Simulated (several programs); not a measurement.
TlF (h-MgO type) from semi-empirical methods to plane-wave DFT

TlF (h-MgO type), relaxed with r2SCAN in the unnamed code, was computed with several methods. It is hexagonal, P6_3/mmc (No. 194); a = 4.615 Å, c = 5.582 Å in the conventional setting, 25.74 Å³ an atom. Tl is surrounded by 5 F at 2.66–2.79 Å; F is surrounded by 5 Tl at 2.66–2.79 Å. All values are calculated for a non-magnetic cell, which may be hypothetical.

```xyz
4
Lattice="4.6146 0.0000 0.0000 -2.3073 3.9964 0.0000 0.0000 0.0000 5.5822" Properties=species:S:1:pos:R:3 pbc="T T T"
Tl    0.0000    2.6643    1.3955
Tl    2.3073    1.3321    4.1866
F     2.3073    1.3321    1.3955
F     0.0000    2.6643    4.1866
```

Gaps and times are for a single point on this cell; volume and bulk modulus come from each method's own relaxation or energy curve at fixed shape, which is too stiff where a cell has free coordinates or axes. Times are rough, from shared hosts (Arm Neoverse V1), and each method has its own mesh and cell size. A double dagger marks a value from a curve with shape and coordinates held. PM6 (MOPAC), PM7 (MOPAC), GFN1-xTB (tblite), GFN2-xTB (tblite) treat a cluster of cells at its zone centre, which samples few k points: where these miss a band edge, the gap comes out too large for that reason alone. Gaps from k meshes are read at a limited set of points (mesh, symmetry points, PBE's band edges), so each method's own least gap may be somewhat smaller. xTB and the PM methods were fitted mostly to molecules, and can miss a solid's gap by electronvolts. Minimal bases can be far off for gaps. Times of the plane-wave ladder aren't listed, since it ran on unlike processors and cards. GLLB-SC's gap includes the derivative discontinuity. G0W0 is at finite bands, cutoff and mesh. d marks a direct gap, i an indirect one (no mark: not told apart), a dash a value that wasn't computed or didn't pass its checks.

```
                               method              kind  gap (eV)  own volume (Å³/atom)  bulk modulus (GPa)  atoms computed  processor time
                               PBEsol         semilocal         –                 25.34                   –               4               –
 light PBE (260 eV and a coarse mesh)  light plane-wave    2.96 i                     –                   –               4           1.1 s
                    GFN1-xTB (tblite)     tight binding      2.18                     –                   –         cluster               –
                          PM6 (MOPAC)    semi-empirical      2.21                     –                   –         cluster               –
                    GFN2-xTB (tblite)     tight binding      3.50                     –                   –         cluster               –
                                  LDA         semilocal    2.79 i                 23.66                   –               4               –
                                  PBE         semilocal    2.92 i                 27.41                   –               4               –
                          PM7 (MOPAC)    semi-empirical      9.77                     –                   –         cluster               –
                               r2SCAN         semilocal    3.20 i                 25.74                   –               4               –
                       PBE/SZV (CP2K)       small basis    2.51 i                     –                   –               4               –
               PBE/single zeta (GPAW)       small basis    2.37 i                     –                   –               4               –
                              PBE+SOC         semilocal    2.77 i                     –                   –               4               –
                      PBE/DZVP (CP2K)       small basis    2.90 i                     –                   –               4               –
                       GLLB-SC (GPAW)   model potential      5.53                     –                   –               4               –
                                 PBE0            hybrid    4.56 i                     –                   –               4               –
                                HSE06            hybrid    3.86 i                     –                   –               4               –
                             DDH-PBE0            hybrid    4.80 i                     –                   –               4               –
   G0W0@LDA (140 eV screening cutoff)         many-body      4.42                     –                   –               4               –
G0W0@r2SCAN (140 eV screening cutoff)         many-body      4.56                     –                   –               4               –
 G0W0@HSE06 (140 eV screening cutoff)         many-body      4.96                     –                   –               4               –
   G0W0@PBE (210 eV screening cutoff)         many-body      4.47                     –                   –               4               –
```

Against HSE06 (3.86 eV) and with closed or daggered gaps left aside, the nearest gap at the points sampled is that of GFN2-xTB (tblite) (-0.36 eV) and the farthest that of PM7 (MOPAC) (+5.91 eV). HSE06 is only a yardstick of convenience, and nearness to it can be luck.

Volumes against r2SCAN's: PBEsol -1.5 %, LDA -8.1 %, PBE +6.5 %.

Only the rows marked +SOC include spin-orbit coupling.
